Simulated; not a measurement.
# Cu3P2: one candidate structure, part 3 of 3

Where does Cu3P2 go from the start given, Mg3P2 type (Pn-3m, No. 224)?

DFT PBE, scalar-relativistic, plane waves, PAW. The steps go on from the part before.

## 4. Full relaxation

File input.yaml:

```yaml
crystal:
  lattice:
    - [5.3842915162, 0.0, 0.0]
    - [0.0, 5.3842915162, 0.0]
    - [0.0, 0.0, 5.3842915162]
  atoms:
    - { symbol: Cu, position: [0.0, 0.5, 0.5] }
    - { symbol: Cu, position: [0.0, 0.5, 0.0] }
    - { symbol: Cu, position: [0.5, 0.0, 0.5] }
    - { symbol: Cu, position: [0.0, 0.0, 0.5] }
    - { symbol: Cu, position: [0.5, 0.0, 0.0] }
    - { symbol: Cu, position: [0.5, 0.5, 0.0] }
    - { symbol: P, position: [0.25, 0.25, 0.25] }
    - { symbol: P, position: [0.25, 0.75, 0.75] }
    - { symbol: P, position: [0.75, 0.75, 0.25] }
    - { symbol: P, position: [0.75, 0.25, 0.75] }
basis:
  ecutwfc: 420
kpoints:
  mp_grid: { grid: [8, 8, 8] }
hamiltonian:
  xc: pbe
scf:
  occupations: { method: gaussian, width: 0.1 }
output:
  forces: true
  stress: true
  eigenvalues: true
relax:
  adjacent_minimum: "off"
  f_tol: 0.01
  max_steps: 80
  cell: { stress_tol: 0.05 }
```

Run with:

```console
dft run input.yaml --threads 1 --pin off --max-ram 2560MiB --backend cpu --events-out ev --progress --plain --runs-dir out
```

The log of the run:

```text
Warning: RAYON_NUM_THREADS=1 ignored (pool sized by the plan → 1); use --threads N
Engine: dft, x86_64-unknown-linux-gnu
Pseudopotentials: kind: paw
Pseudopotential: Cu, paw, valence charge 19, recommended cutoff 420 eV (normal), Cu.paw
Pseudopotential: P, paw, valence charge 5, recommended cutoff 420 eV (normal), P.paw
Functional definition: PBE
  parameter kappa = 0.804
  parameter beta = 0.06672455060314922
  exchange = pbe_x(kappa = kappa, mu = beta*pi^2/3)
  correlation = pbe_c(beta = beta)
Crystal: 10 atoms, lattice volume = 156.094 Å³
Basis set: ecut = 420 eV, 2969 PW (Γ), exchange–correlation on 72×72×72 points (8 copies of the dense FFT grid, shifted against one another)
Bands: 81, of which v1, the nominal top of the filled ones, is band 67 counted from 1 (66 counted from 0)
Symmetry: 48 space group operations
Space group: Pn-3m (ITA 224), of the structure as read, at distance tolerance 5.4e-5 Å
k-points: 35 of 512
Non-local potential: Cu, projectors of the file, l = 0: 3, l = 1: 2, l = 2: 3, l = 3: 1
Non-local potential: P, projectors of the file, l = 0: 2, l = 1: 2, l = 2: 2
PAW form: soft (Blöchl's): semilocal exchange-correlation on the pseudo side does not see the compensation charge
PAW one-centre angular grid: Cu, 590 points (default); XC on 64 Gauss nodes
PAW one-centre angular grid: P, 110 points (default); XC on 64 Gauss nodes
Initial density: superposition of atomic densities (neutral atoms: chi_scale 0, normalization atom), corrected by the library's trained network
Initial wavefunctions: pseudopotential atomic-orbital guess
Functional: x = pbe(κ = 0.804, μ = 0.2195149727645171), c = pbe(β = 0.06672455060314922)
SCF iter   1: F=—  HF=-42772.993182 eV  |F-HF|=—  |Δ(HF+E_count)|=         —  Δρ=2.35e-3  dr2=7.30e-3  ethr=1.77e-3  ⟨swp⟩=6.3  Hψ=11437  notcnv=0  defer=50
preconditioner: auto → LDOS  [metal: Δε(μ)=0.015 eV  Ē_g=8.398 eV  σ=0.100 eV  W_gap=0.08  n_scr=56 (ndim 8)  ℏωp=27.6 eV  f_vac=0.053  D(μ)=7.45/eV (n_scr^D=80)  β→1.0]
SCF iter   2: F=—  HF=-42772.994702 eV  |F-HF|=—  |Δ(HF+E_count)|=   1.52e-3  Δρ=5.51e-4  dr2=4.44e-4  ethr=5.45e-6  ⟨swp⟩=2.0  Hψ=4809  notcnv=0  defer=80
SCF iter   3: F=—  HF=-42772.995379 eV  |F-HF|=—  |Δ(HF+E_count)|=   6.77e-4  Δρ=1.81e-3  dr2=3.20e-3  ethr=3.31e-7  ⟨swp⟩=2.2  Hψ=4949  notcnv=0  defer=80
SCF iter   4: F=—  HF=-42772.994703 eV  |F-HF|=—  |Δ(HF+E_count)|=   6.76e-4  Δρ=1.85e-4  dr2=8.07e-5  ethr=3.31e-7  ⟨swp⟩=2.0  Hψ=4936  notcnv=0  defer=80
SCF iter   5: F=—  HF=-42772.994530 eV  |F-HF|=—  |Δ(HF+E_count)|=   1.73e-4  Δρ=4.87e-5  dr2=2.16e-6  ethr=6.02e-8  ⟨swp⟩=2.0  Hψ=4094  notcnv=0  defer=80
SCF iter   6: F=-42772.994532 eV  HF=-42772.994532 eV  |F-HF|=1.93e-8  |Δ(HF+E_count)|=   1.62e-6  Δρ=6.26e-6  dr2=3.95e-8  ethr=7.46e-11  ⟨swp⟩=10.4  Hψ=15855  notcnv=0
SCF 1 converged in 6 iterations: F = -42772.994532 eV  dr2 = 3.95e-8
relax step   1: F+E_penalty+E_count = -42772.99453180 eV  Δ(F+E_penalty+E_count) = +0.000e0 eV  max|allowed force component| = 7.864e-18 eV/Å  Δτ_max = 0.0000 Å  P = -0.006 GPa  Ω = 156.094 Å³  (6 SCF iters, dr2 threshold 1.00e-7 eV, accepted)
Initial density: handed on by an earlier stage of this run
Initial wavefunctions: pseudopotential atomic-orbital guess (no wavefunctions were taken with the density)
iter 1 solved again at ethr=2.27e-7 eV; its pass at ethr=3.10e-3 eV (dr2=3.04e-4 eV) is discarded
SCF iter   1: F=—  HF=-42772.994694 eV  |F-HF|=—  |Δ(HF+E_count)|=         —  Δρ=7.18e-6  dr2=5.41e-8  ethr=2.27e-7  ⟨swp⟩=3.8  Hψ=18737  notcnv=0
eigensolver tolerance schedule: the retry pair's looser diagonalisation over-reported the residual by 5607.98 of it (diagonalisation noise at 0.69 of the residual, at the tolerance the schedule requests for it); recorded, not acted on — ethr = c·dr2/N_el stays at c = 1.0e-1
preconditioner: auto → LDOS  [metal: Δε(μ)=0.007 eV  Ē_g=8.422 eV  σ=0.100 eV  W_gap=0.04  n_scr=56 (ndim 8)  ℏωp=27.6 eV  f_vac=0.049  D(μ)=7.48/eV (n_scr^D=80)  β→1.0]
SCF iter   2: F=—  HF=-42772.994532 eV  |F-HF|=—  |Δ(HF+E_count)|=   1.62e-4  Δρ=1.29e-5  dr2=1.55e-7  ethr=4.04e-11  ⟨swp⟩=3.0  Hψ=6731  notcnv=0
SCF iter   3: F=—  HF=-42772.994532 eV  |F-HF|=—  |Δ(HF+E_count)|=   2.69e-8  Δρ=3.67e-6  dr2=1.24e-8  ethr=4.04e-11  ⟨swp⟩=2.0  Hψ=5175  notcnv=0
SCF iter   4: F=—  HF=-42772.994532 eV  |F-HF|=—  |Δ(HF+E_count)|=   3.97e-9  Δρ=2.77e-6  dr2=8.55e-9  ethr=9.24e-12  ⟨swp⟩=2.0  Hψ=4967  notcnv=0
SCF iter   5: F=—  HF=-42772.994532 eV  |F-HF|=—  |Δ(HF+E_count)|=   1.05e-9  Δρ=1.49e-6  dr2=2.37e-9  ethr=6.38e-12  ⟨swp⟩=1.0  Hψ=2835  notcnv=0
SCF iter   6: F=—  HF=-42772.994532 eV  |F-HF|=—  |Δ(HF+E_count)|=  4.51e-10  Δρ=3.63e-7  dr2=1.43e-10  ethr=1.77e-12  ⟨swp⟩=2.7  Hψ=4213  notcnv=0
SCF iter   7: F=-42772.994532 eV  HF=-42772.994532 eV  |F-HF|=7.28e-12  |Δ(HF+E_count)|=  2.18e-11  Δρ=3.81e-8  dr2=1.68e-12  ethr=1.00e-12  ⟨swp⟩=6.8  Hψ=11049  notcnv=0
SCF 2 converged in 7 iterations: F = -42772.994532 eV  dr2 = 1.68e-12
relax step   2: F+E_penalty+E_count = -42772.99453183 eV  Δ(F+E_penalty+E_count) = -3.537e-8 eV  max|allowed force component| = 5.551e-18 eV/Å  Δτ_max = 0.0000 Å  P = -0.007 GPa  Ω = 156.094 Å³  stress off target by 6.61e-3 GPa  SCF on the basis re-selected at this cell (its energy is not comparable with the rows above)  (7 SCF iters)
basis re-selected at this cell: Δ(F+E_penalty+E_count) = -3.537e-8 eV, ΔP = -0.000 GPa vs the last step (what re-selecting the basis moved, of the pressure what is left beyond the Pulay correction that the steps carried, after the strain that the cell walked since its last selection, with what the two solves' SCF thresholds leave and, on support functions, any second-order correction that the steps lacked; it is no measure of the basis error at this ecutwfc). This SCF's stress stands 6.61e-3 GPa from its target on what of the cell is left free (relax.cell.stress_tol is 5.00e-2 GPa) and its largest allowed force component is 5.55e-18 eV/Å (relax.f_tol is 1.00e-2 eV/Å): within both
SCF converged after 7 iterations
Free energy (F): -42772.994532 eV
Harris-Foulkes:  -42772.994532 eV  (|F-HF|=7.28e-12)
Internal energy: -42772.957121 eV  (E = F + TS)
E sigma→0 (E₀):  -42772.975826 eV
Entropy (-TS):   -0.037411 eV (-3.741 meV/atom)
Fermi energy:    10.647010 eV
--- Per-component energies (eV) ---
  E_band       = -2806.620200
  E_kinetic    = 2075.841067
  E_local      = -32272.927905  (includes V_loc(G=0)·N_el)
  E_nonlocal   = 2466.560399
  E_hartree    = 14293.309057
  E_xc         = -782.602715
  E_vxc        = -935.683707  (∫ρ·V_xc dr)
  E_paw        = -12246.991887  (= ΣΔE_a)
  E_vpaw       = -2727.030448  (= ΣTr[D̂ρ^β])
  E_aug_tail   = 0.001981  (compensation charges beyond the density's cutoff)
  E_ewald      = -16306.147118
  E_smearing   = -0.037411  (= −TS)
  E_closure    = -0.000000  (closes the sum)
  Σ components = -42772.994532   (vs F -42772.994532, Δ=0.00e0)
--- Forces (eV/Å), atoms counted from 1 ---
  atom   1  Cu     0.00000000     0.00000000     0.00000000
  atom   2  Cu     0.00000000    -0.00000000     0.00000000
  atom   3  Cu     0.00000000     0.00000000    -0.00000000
  atom   4  Cu     0.00000000    -0.00000000    -0.00000000
  atom   5  Cu    -0.00000000     0.00000000    -0.00000000
  atom   6  Cu     0.00000000    -0.00000000     0.00000000
  atom   7  P      0.00000000     0.00000000     0.00000000
  atom   8  P      0.00000000     0.00000000     0.00000000
  atom   9  P      0.00000000     0.00000000    -0.00000000
  atom  10  P      0.00000000     0.00000000    -0.00000000
  max |Σ_I F_I| component: 4.63e-18 eV/Å
--- Stress (GPa, compression-positive) ---
       -0.006608      -0.000000       0.000000
        0.000000      -0.006608       0.000000
       -0.000000       0.000000      -0.006608
  P = ⅓ Tr σ = -0.0066 GPa (-0.066 kbar)
--- Band table (eV; the first three rows and the last of 35) ---
  k-point 0: bands = ["-102.3784", "-102.3773", "-102.3773", "-102.3752", "-102.3752", "-102.3741", "-59.7583", "-59.7583", "-59.7583", "-59.7574", "-59.7574", "-59.7574", "-59.7539", "-59.7539", "-59.7539", "-59.7530", "-59.7530", "-59.7530", "-59.7268", "-59.7268", "-59.7268", "-59.7266", "-59.7266", "-59.7266", "-1.8191", "0.3101", "0.3101", "0.3101", "3.8039", "3.8039", "5.5136", "5.7538", "5.7538", "5.7538", "6.4394", "6.4394", "6.4394", "6.4774", "6.4774", "6.7405", "7.0076", "7.0844", "7.0844", "7.0844", "7.5405", "7.5405", "7.5405", "7.6080", "7.6080", "7.6080", "7.6656", "7.6656", "7.7897", "7.7897", "7.8599", "7.8599", "7.8599", "8.4907", "8.6461", "8.6461", "8.6461", "8.7719", "8.7719", "9.3075", "9.3075", "9.3075", "9.5742", "12.6926", "12.6926", "12.6926", "12.9502", "12.9502", "13.7057", "13.7057", "13.7057", "13.7319", "15.8764", "15.8764", "15.8764", "16.2249", "21.5882"]
  k-point 1: bands = ["-102.3783", "-102.3773", "-102.3772", "-102.3753", "-102.3752", "-102.3742", "-59.7582", "-59.7582", "-59.7574", "-59.7574", "-59.7573", "-59.7562", "-59.7539", "-59.7539", "-59.7539", "-59.7530", "-59.7530", "-59.7528", "-59.7280", "-59.7278", "-59.7268", "-59.7268", "-59.7266", "-59.7266", "-1.7611", "0.1839", "0.3123", "0.3123", "3.8784", "3.9064", "5.5612", "5.6866", "5.7749", "5.7749", "6.2219", "6.4109", "6.4109", "6.5125", "6.6108", "6.7487", "6.9925", "7.0715", "7.1241", "7.1241", "7.4572", "7.4572", "7.5171", "7.5308", "7.6507", "7.6507", "7.6717", "7.6979", "7.7832", "7.8104", "7.8391", "7.8391", "7.8602", "8.2498", "8.6250", "8.6250", "8.7437", "8.7742", "8.7856", "9.2844", "9.3511", "9.3511", "9.6042", "12.2786", "12.4181", "12.4181", "13.0823", "13.3023", "13.8014", "14.0265", "14.0265", "14.1822", "15.7168", "16.1249", "16.1249", "16.4086", "20.8076"]
  k-point 2: bands = ["-102.3782", "-102.3774", "-102.3770", "-102.3755", "-102.3751", "-102.3743", "-59.7581", "-59.7581", "-59.7574", "-59.7574", "-59.7554", "-59.7540", "-59.7539", "-59.7539", "-59.7532", "-59.7532", "-59.7529", "-59.7514", "-59.7313", "-59.7311", "-59.7268", "-59.7268", "-59.7266", "-59.7266", "-1.5901", "-0.1376", "0.3175", "0.3175", "4.0977", "4.1691", "5.4987", "5.7007", "5.8357", "5.8357", "5.8652", "6.3330", "6.3330", "6.5840", "6.7104", "6.7694", "6.9068", "7.0394", "7.2310", "7.2310", "7.3428", "7.3428", "7.3895", "7.5119", "7.6827", "7.6827", "7.6857", "7.7223", "7.7645", "7.8012", "7.8012", "7.8302", "7.8582", "7.9169", "8.4557", "8.4557", "8.7806", "8.7949", "8.8603", "9.2339", "9.5999", "9.5999", "9.7188", "11.6287", "11.8574", "11.8574", "13.4034", "14.0720", "14.2127", "14.7852", "14.7852", "14.9016", "15.3506", "16.7291", "16.7291", "16.9284", "19.5819"]
  k-point 34: bands = ["-102.3763", "-102.3763", "-102.3763", "-102.3763", "-102.3763", "-102.3763", "-59.7543", "-59.7539", "-59.7538", "-59.7538", "-59.7537", "-59.7537", "-59.7423", "-59.7423", "-59.7423", "-59.7421", "-59.7421", "-59.7421", "-59.7421", "-59.7421", "-59.7421", "-59.7419", "-59.7419", "-59.7419", "-0.3398", "-0.3398", "-0.3398", "0.0237", "4.1378", "4.1378", "4.1378", "5.8765", "5.8765", "5.8765", "5.9945", "6.2021", "6.2021", "6.7752", "6.7752", "6.7752", "7.1766", "7.1766", "7.1766", "7.3721", "7.3721", "7.3721", "7.3892", "7.3892", "7.4580", "7.4580", "7.4580", "7.5292", "7.5292", "7.5292", "7.6086", "7.6086", "7.6086", "7.6585", "7.7347", "7.7347", "7.7347", "8.1761", "11.2172", "11.2172", "11.5970", "11.5970", "11.5970", "11.6267", "11.6267", "11.6267", "13.4383", "13.4383", "13.4383", "15.7108", "15.7108", "15.8495", "15.8495", "15.8495", "16.3001", "17.7528", "17.7528"]
--- Relaxed structure (1 steps of the walk, 1 accepted, 1 SCFs on fresh bases) ---
  F+E_penalty+E_count = -42772.99453183 eV   max|allowed force component| = 5.551e-18 eV/Å   (the final SCF, on the basis selected at the relaxed cell)
  cell:  # Å, volume = 156.0938 Å³
    - [5.3842915162, 0.0, 0.0]
    - [0.0, 5.3842915162, 0.0]
    - [0.0, 0.0, 5.3842915162]
  atoms:
    - { symbol: Cu, position: [0.0, 0.49999999999999994, 0.49999999999999994] }
    - { symbol: Cu, position: [0.0, 0.49999999999999994, 0.0] }
    - { symbol: Cu, position: [0.49999999999999994, 0.0, 0.49999999999999994] }
    - { symbol: Cu, position: [0.0, 0.0, 0.49999999999999994] }
    - { symbol: Cu, position: [0.49999999999999994, 0.0, 0.0] }
    - { symbol: Cu, position: [0.49999999999999994, 0.49999999999999994, 0.0] }
    - { symbol: P, position: [0.24999999999999997, 0.24999999999999997, 0.24999999999999997] }
    - { symbol: P, position: [0.24999999999999997, 0.7499999999999999, 0.7499999999999999] }
    - { symbol: P, position: [0.7499999999999999, 0.7499999999999999, 0.24999999999999997] }
    - { symbol: P, position: [0.7499999999999999, 0.24999999999999997, 0.7499999999999999] }
```

It took 57 s on 1 thread of Intel Xeon 6975P-C (Granite Rapids), shared host; peak memory 0.64 GiB.

Relaxation path:

```
step  E - E(step 1) (eV/cell)  largest force component (eV/Å)  pressure (GPa)  volume (Å³)
   1                   0.0000                          0.0000           -0.01       156.09
   2                   0.0000                          0.0000           -0.01       156.09
```

Step 1 is the start. Step 2 repeats the geometry before it on a plane-wave basis chosen anew for that cell, so its energy need not be comparable with the rows above.

|  | before | after | change |
| --- | --- | --- | --- |
| a (Å) | 5.384 | 5.384 | 0.0 % |
| b (Å) | 5.384 | 5.384 | 0.0 % |
| c (Å) | 5.384 | 5.384 | 0.0 % |
| volume (Å³/atom) | 15.61 | 15.61 | 0.0 % |
| shortest distance (Å) | 2.331 | 2.331 | 0.0 % |
| space group (0.01 Å) | Pn-3m | Pn-3m | same |

The run keeps the 48 symmetry operations of the start, so it could not have lowered the symmetry.

## 5. Results

This closing draws on all 3 parts. Changes of volume or cell count from the first structure of part 1.

Formation energies count from the elements, computed with the same settings in runs not shown here.

```
                          quantity                                                                      value
                              cell  a = 5.384 Å, b = 5.384 Å, c = 5.384 Å, α = 90.00°, β = 90.00°, γ = 90.00°
                       space group                                                            Pn-3m (No. 224)
                            volume                                                              15.61 Å³/atom
                   gap on the mesh                                                               none (metal)
formation energy from the elements                                                             +0.077 eV/atom
```

**Reading.** The space group stayed Pn-3m, and from the first guess the volume went from 16.70 to 15.61 Å³/atom. The formation energy of +0.08 eV/atom is positive, so the elements lie lower than this structure; another structure of the compound can lie lower.
